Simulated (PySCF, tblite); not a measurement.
**C₄H₁₀BBrO₂: geometry, infrared bands and NMR shifts**

Aim: predict the infrared bands and NMR shifts of C₄H₁₀BBrO₂ (`CC(C)(C)OB(O)Br`).

Computed with tblite 0.8.0 and PySCF 2.14.0, with density-fitted response routines of our own, on a single molecule in the gas phase. Atoms count from 0, in the outputs and in this text.

### 1 The molecule as given

18 atoms, charge 0, multiplicity 1; geometry from: force field or distance geometry start.

Bonds of the start (Å): C0–C1 1.54, C1–C2 1.54, C1–C3 1.53, C1–O4 1.44, O4–B5 1.48, B5–O6 1.46, B5–Br7 2.01, C0–H8 1.11, C0–H9 1.12, C0–H10 1.11, C2–H11 1.12, C2–H12 1.10, C2–H13 1.11, C3–H14 1.11, C3–H15 1.12, C3–H16 1.12, O6–H17 0.99.

### 2 Relaxing the molecule with GFN2-xTB

Job settings and geometry (Å):

```
{"job": {"kind": "relax", "xc": "GFN2-xTB", "basis": "xTB"}, "charge": 0, "multiplicity": 1}
C     -0.491400    -0.633100    -1.258800
C     -0.354900    -0.138900     0.194900
C     -0.781600     1.332400     0.331400
C     -1.290200    -0.981700     1.072800
O      0.966200    -0.360100     0.716200
B      2.019200     0.384600    -0.018700
O      2.709000    -0.233600    -1.150500
Br     2.692500     2.140700     0.699100
H     -0.111500    -1.671400    -1.357600
H     -1.570800    -0.615000    -1.566100
H      0.058200     0.021200    -1.960800
H     -1.875700     1.441800     0.096000
H     -0.237300     1.983900    -0.371100
H     -0.608100     1.704900     1.357900
H     -2.351000    -0.875300     0.759000
H     -1.011700    -2.062000     1.034900
H     -1.213200    -0.669200     2.147400
H      3.443400    -0.762900    -0.737600
```

Command:

```bash
$ OMP_NUM_THREADS=1 python probes_run.py task.json out
```

This one command runs all jobs of the session in turn.

What it wrote:

```text
step      E/eV     max force
  0    -740.07515    3.843
  1    -740.57611    2.581
  2    -740.83086    2.327
  3    -740.90486    0.831
  4    -740.94642    0.545
  5    -740.97427    0.393
  6    -740.98537    0.310
  7    -741.00861    0.420
  8    -741.02363    0.352
  9    -741.03843    0.225
 10    -741.04856    0.217
 11    -741.05950    0.257
 12    -741.07020    0.326
 13    -741.08387    0.393
 14    -741.10475    0.650
 15    -741.13234    0.786
 16    -741.17954    0.927
 17    -741.24496    1.549
 18    -741.13630    3.449
 19    -741.32668    0.744
 20    -741.35214    0.435
 21    -741.39070    0.447
 22    -741.40681    0.342
 23    -741.41724    0.271
 24    -741.42469    0.286
 25    -741.43075    0.253
 26    -741.43768    0.276
 27    -741.44151    0.205
 28    -741.44436    0.142
 29    -741.44777    0.150
 30    -741.45067    0.173
 31    -741.45373    0.157
 32    -741.45786    0.172
 33    -741.46360    0.167
 34    -741.46989    0.201
 35    -741.47581    0.210
 36    -741.48222    0.249
 37    -741.49014    0.300
 38    -741.50086    0.307
 39    -741.51469    0.337
 40    -741.53206    0.417
 41    -741.55451    0.419
 42    -741.58448    0.362
 43    -741.61930    0.417
 44    -741.64155    0.401
 45    -741.58089    1.418
 46    -741.66382    0.329
 47    -741.67087    0.295
 48    -741.68833    0.214
 49    -741.69335    0.352
 50    -741.70015    0.255
 51    -741.70630    0.145
 52    -741.70862    0.126
 53    -741.71207    0.122
 54    -741.71494    0.158
 55    -741.71782    0.128
 56    -741.71999    0.110
 57    -741.72145    0.100
 58    -741.72253    0.097
 59    -741.72357    0.073
 60    -741.72441    0.080
 61    -741.72490    0.048
 62    -741.72516    0.039
 63    -741.72540    0.043
 64    -741.72573    0.045
 65    -741.72606    0.040
 66    -741.72635    0.033
 67    -741.72664    0.035
 68    -741.72699    0.042
 69    -741.72737    0.048
 70    -741.72769    0.041
 71    -741.72791    0.031
 72    -741.72809    0.027
 73    -741.72827    0.033
 74    -741.72843    0.025
 75    -741.72854    0.028
 76    -741.72866    0.027
 77    -741.72883    0.036
 78    -741.72905    0.036
 79    -741.72928    0.033
 80    -741.72948    0.033
 81    -741.72970    0.037
 82    -741.72996    0.048
 83    -741.73021    0.038
 84    -741.73038    0.025
 85    -741.73047    0.020
 86    -741.73052    0.018
 87    -741.73056    0.014
 88    -741.73059    0.010
 89    -741.73061    0.012
 90    -741.73064    0.011
 91    -741.73067    0.015
 92    -741.73072    0.017
 93    -741.73077    0.017
 94    -741.73081    0.013
 95    -741.73085    0.016
 96    -741.73090    0.016
 97    -741.73095    0.017
 98    -741.73101    0.016
 99    -741.73108    0.020
100    -741.73116    0.028
101    -741.73130    0.032
102    -741.73149    0.043
103    -741.73174    0.047
104    -741.73207    0.041
105    -741.73256    0.062
106    -741.73345    0.099
107    -741.73501    0.132
108    -741.73731    0.128
109    -741.73368    0.657
110    -741.73754    0.268
111    -741.74108    0.204
112    -741.74479    0.215
113    -741.74655    0.166
114    -741.74886    0.123
115    -741.75182    0.261
116    -741.75237    0.233
117    -741.75416    0.204
118    -741.75619    0.194
119    -741.75768    0.074
120    -741.76026    0.096
121    -741.76227    0.118
122    -741.76373    0.076
123    -741.76426    0.112
124    -741.76490    0.075
125    -741.76545    0.109
126    -741.76602    0.059
127    -741.76669    0.072
128    -741.76737    0.066
129    -741.76812    0.084
130    -741.76891    0.065
131    -741.77018    0.083
132    -741.77147    0.086
133    -741.77277    0.087
134    -741.77403    0.077
135    -741.77528    0.074
136    -741.77640    0.052
137    -741.77735    0.070
138    -741.77811    0.055
139    -741.77869    0.098
140    -741.77916    0.075
141    -741.77966    0.083
142    -741.78017    0.041
143    -741.78065    0.048
144    -741.78116    0.063
145    -741.78181    0.074
146    -741.78265    0.089
147    -741.78359    0.090
148    -741.78433    0.079
149    -741.78479    0.048
150    -741.78509    0.032
151    -741.78529    0.028
152    -741.78542    0.022
153    -741.78550    0.018
154    -741.78558    0.020
155    -741.78564    0.021
156    -741.78575    0.021
157    -741.78584    0.023
158    -741.78598    0.024
159    -741.78612    0.029
160    -741.78628    0.032
161    -741.78648    0.037
162    -741.78672    0.045
163    -741.78694    0.038
164    -741.78712    0.028
165    -741.78725    0.027
166    -741.78737    0.024
167    -741.78745    0.018
168    -741.78749    0.009
```

Step by step: (not every step is listed)

```csv
step,energy from step 0 (eV),largest force (eV/Å)
0,0.0000,3.8426
1,-0.5010,2.5806
2,-0.7557,2.3265
3,-0.8297,0.8308
4,-0.8713,0.5448
5,-0.8991,0.3930
6,-0.9102,0.3102
7,-0.9335,0.4203
8,-0.9485,0.3521
23,-1.3421,0.2708
38,-1.4257,0.3074
53,-1.6369,0.1217
68,-1.6518,0.0421
83,-1.6551,0.0385
98,-1.6559,0.0164
113,-1.6714,0.1662
128,-1.6922,0.0659
143,-1.7055,0.0477
158,-1.7108,0.0240
163,-1.7118,0.0377
164,-1.7120,0.0284
165,-1.7121,0.0266
166,-1.7122,0.0239
167,-1.7123,0.0184
168,-1.7123,0.0086
```

Distances of close pairs at the start and the end, largest changes first:

```csv
bond,before (Å),after (Å),change (Å)
O4–B5,1.484,1.323,-0.162
B5–O6,1.463,1.347,-0.115
B5–Br7,2.013,1.916,-0.097
C2–H11,1.124,1.086,-0.038
O6–H17,0.995,0.957,-0.038
C0–H9,1.122,1.086,-0.036
C3–H16,1.122,1.088,-0.034
C3–H15,1.116,1.087,-0.029
```

The end geometry stands in the next job.

### 3 Vibrational analysis with GFN2-xTB

Job settings and geometry (Å):

```
{"job": {"kind": "ir", "xc": "GFN2-xTB", "basis": "xTB"}, "charge": 0, "multiplicity": 1}
C     -0.510268    -0.266208    -1.429784
C     -0.428302     0.217990     0.018294
C     -1.371958     1.399616     0.249596
C     -0.742086    -0.922734     0.987180
O      0.892430     0.719618     0.280663
B      2.054229     0.090616     0.219091
O      2.245898    -1.199581    -0.118987
Br     3.553273     1.195673     0.668384
H      0.172279    -1.098579    -1.584703
H     -1.522342    -0.590289    -1.655088
H     -0.238739     0.539745    -2.108553
H     -2.401881     1.088876     0.100889
H     -1.139410     2.204689    -0.442896
H     -1.255182     1.774284     1.263419
H     -1.755972    -1.277333     0.824636
H     -0.050467    -1.746929     0.829280
H     -0.648982    -0.578015     2.015045
H      3.138719    -1.545121    -0.128123
```

What it wrote:

```text
mode    cm-1     km/mol
  1      46.5      2.20
  2      94.3      0.01
  3     112.5      0.89
  4     165.0      0.01
  5     201.1      4.48
  6     227.1      0.16
  7     235.3      0.10
  8     276.1      8.08
  9     324.3      4.11
 10     328.8      0.20
 11     409.1      2.50
 12     437.5      5.38
 13     450.0      4.64
 14     507.4    216.02
 15     520.4      2.92
 16     654.3      5.93
 17     763.6     16.70
 18     876.0     38.16
 19     947.2    134.13
 20     949.4      3.73
 21     953.9     77.44
 22     962.7      0.08
 23    1033.5      0.49
 24    1034.3      2.73
 25    1082.0    339.92
 26    1201.6    171.02
 27    1246.0     34.27
 28    1254.6     41.59
 29    1375.0    589.44
 30    1394.3     12.72
 31    1396.5     20.63
 32    1415.5      8.84
 33    1468.2      0.09
 34    1482.9      2.10
 35    1486.1      1.12
 36    1487.3      1.28
 37    1488.2      1.98
 38    1504.8      7.08
 39    3030.1     15.13
 40    3032.4     12.47
 41    3041.1     17.23
 42    3042.0      7.33
 43    3043.8     22.76
 44    3045.5     17.47
 45    3046.3      0.49
 46    3048.1     32.25
 47    3053.7     83.12
 48    3619.0     32.71
```

Hardware: 1 thread of Arm Neoverse N1, shared host.

The strongest bands and the atoms that carry them (share of the mass-weighted mode):

```csv
cm⁻¹,km/mol,atoms
507,216.0,"H17 56 %, B5 23 %, O6 16 %"
947,134.1,H17 44 %
954,77.4,"H17 18 %, H11 17 %, C2 13 %"
1082,339.9,"B5 44 %, O6 28 %, O4 22 %"
1202,171.0,C1 45 %
1255,41.6,C1 58 %
1375,589.4,"B5 61 %, O4 23 %"
3054,83.1,"H11 56 %, H9 19 %, H14 18 %"
```

### 4 Shielding tensors: PBE0/pcSseg-1

Settings changed since step 3:

```diff
@@ -1,2 +1,2 @@
-{"job": {"kind": "ir", "xc": "GFN2-xTB", "basis": "xTB"}, "charge": 0, "multiplicity": 1}
+{"job": {"kind": "nmr", "xc": "PBE0", "basis": "pcSseg-1"}, "charge": 0, "multiplicity": 1}
 C     -0.510268    -0.266208    -1.429784
```

Level: GIAO PBE0/pcSseg-1 NMR shielding, non-relativistic, gas phase.

What it wrote:

```text
coarse grid: 68312 points
cycle   1  E = -2906.9045315341  dE = -2.082e-01  |g| = 1.107e+00  |ddm| = 3.667e+00
cycle   2  E = -2906.7834001905  dE =  1.211e-01  |g| = 1.263e+00  |ddm| = 1.292e+00
cycle   3  E = -2907.0490391047  dE = -2.656e-01  |g| = 2.255e-01  |ddm| = 9.016e-01
cycle   4  E = -2907.0570530798  dE = -8.014e-03  |g| = 6.365e-02  |ddm| = 1.679e-01
cycle   5  E = -2907.0578468381  dE = -7.938e-04  |g| = 1.834e-02  |ddm| = 5.280e-02
cycle   6  E = -2907.0578981574  dE = -5.132e-05  |g| = 6.233e-03  |ddm| = 1.413e-02
cycle   7  E = -2907.0579053625  dE = -7.205e-06  |g| = 7.586e-04  |ddm| = 3.928e-03
final grid: 145256 points
cycle   8  E = -2907.0579358685  dE = -4.342e-08  |g| = 8.842e-04  |ddm| = 2.265e-03
cycle   9  E = -2907.0579357318  dE =  1.366e-07  |g| = 1.242e-03  |ddm| = 1.256e-03
cycle  10  E = -2907.0579359978  dE = -2.660e-07  |g| = 1.389e-04  |ddm| = 7.657e-04
cycle  11  E = -2907.0579360012  dE = -3.433e-09  |g| = 1.738e-05  |ddm| = 1.023e-04
cycle  12  E = -2907.0579360013  dE = -6.958e-11  |g| = 5.699e-06  |ddm| = 1.896e-05
converged SCF energy = -2907.0579360013

GIAO shielding tensors (ppm)
atom      isotropic    diamagn.    paramagn.     s11        s22        s33       span
  0 C      156.857     249.720     -92.863    138.053    146.615    185.903     47.850
  1 C      108.101     240.633    -132.532     83.730     85.611    154.962     71.232
  2 C      153.497     247.110     -93.613    134.761    140.128    185.601     50.839
  3 C      156.947     249.693     -92.747    137.877    146.990    185.974     48.097
  4 O      159.030     396.963    -237.933     71.534    166.134    239.424    167.890
  5 B       77.959     194.273    -116.314     70.466     79.371     84.040     13.573
  6 O      192.629     389.173    -196.544     95.890    230.825    251.171    155.281
  7 Br    2511.053    3125.763    -614.710   2240.472   2358.646   2934.042    693.570
  8 H       29.397      31.561      -2.164     24.865     29.943     33.383      8.519
  9 H       30.667      31.236      -0.569     26.826     28.129     37.045     10.219
 10 H       30.360      31.136      -0.776     27.563     27.988     35.530      7.967
 11 H       30.763      30.399       0.364     27.079     28.308     36.902      9.823
 12 H       30.116      30.184      -0.068     26.860     28.103     35.385      8.525
 13 H       30.101      30.168      -0.067     26.821     28.141     35.340      8.519
 14 H       30.686      31.250      -0.564     26.846     28.137     37.075     10.229
 15 H       29.413      31.566      -2.152     24.846     29.992     33.402      8.556
 16 H       30.343      31.109      -0.766     27.573     27.933     35.523      7.950
 17 H       27.095      29.940      -2.845     20.410     24.881     35.993     15.583
```

It took 71 s on 1 thread of Arm Neoverse N1, shared host; peak memory 0.95 GiB.

The references, computed at this level on geometries of the same kind, shield at (ppm): ¹H TMS 31.72, ¹³C TMS 186.9, ¹⁷O H2O 336.1, ¹¹B BF3·OEt2 100.1, ⁷⁹Br HBr 2622. Their shielding less the atom's gives the shift. The references are single molecules in the gas phase, so shifts against H2O, NH3, PH3, H3PO4 or CFCl3 are not on the usual liquid scales and can be off by tens of ppm. Atoms listed in one row are averaged.

```csv
atoms,environment,σ (ppm),δ (ppm),δ scaled to CDCl3
C1,fully substituted sp3 carbon bonded to O,108.1,78.8,75.0
"C0, C2, C3",methyl carbon,155.8,31.2,28.5
H17,hydrogen on an oxygen bonded to B,27.09,4.62,–
"H8, H9, H10, H11, H12 and 4 more",hydrogen on a methyl carbon,30.21,1.51,1.53
O4,"oxygen bonded to C, B",159.0,177.0,–
O6,"oxygen bonded to B, H",192.6,143.5,–
B5,"boron bonded to Br, 2 O",78.0,22.1,–
Br7,bromine bonded to B,2511,111,–
```

The scaled column applies a straight-line fit of computed shieldings to shifts measured in CDCl3, with any fitted terms for Cl, Br or S neighbours (root-mean-square error 0.16 ppm for H, 1.9 ppm for C).

The run also stored atomic charges by several schemes (e):

```csv
atoms,Mulliken,IAO,Hirshfeld,ESP fit
"C0, C2, C3",-0.18,-0.43,-0.13,-0.58
C1,-0.22,0.25,0.11,0.85
O4,-0.47,-0.40,-0.17,-0.48
B5,0.64,0.39,0.23,0.41
O6,-0.41,-0.55,-0.24,-0.53
Br7,-0.32,-0.11,-0.13,-0.19
```

Mayer bond orders: C0–C1 1.02, C1–C2 1.03, C1–C3 1.02, C1–O4 0.76, O4–B5 1.24, B5–O6 1.21, B5–Br7 0.96.

### 5 What came out

| quantity | value |
| --- | --- |
| strongest single infrared mode (GFN2-xTB) | 1375 cm⁻¹, 589 km/mol |
| zero-point energy (GFN2-xTB) | 89.8 kcal/mol |
| ¹³C shifts against TMS (PBE0/pcSseg-1, means over atoms taken as alike) | 78.8, 31.2 ppm |
| ¹H shifts against TMS (PBE0/pcSseg-1, means over atoms taken as alike) | 4.62, 1.51 ppm |
| ¹⁷O shifts against H2O (PBE0/pcSseg-1) | 177.0, 143.5 ppm |
| ¹¹B shifts against BF3·OEt2 (PBE0/pcSseg-1) | 22.1 ppm |
| ⁷⁹Br shifts against HBr (PBE0/pcSseg-1) | 111 ppm |

**Reading.** Over 168 steps the energy fell by 1.712 eV; of the close pairs, O4–B5 changed most, 1.484 to 1.323 Å. No mode is imaginary among the 48: a minimum at this level. The strongest single mode, at 1375 cm⁻¹, moves mainly B5. Unscaled tight-binding wavenumbers are off by several per cent, some by more. Its intensities can rank the bands wrongly. The most deshielded carbon is C1 (fully substituted sp3 carbon bonded to O), at 78.8 ppm: deshielded by the electronegative neighbour. At PBE0/pcSseg-1: The widest tensor belongs to Br7: span 694 ppm, with a paramagnetic part of -615 ppm. Spin-orbit coupling is left out, which matters for shieldings and couplings at and beside the heavy atoms.
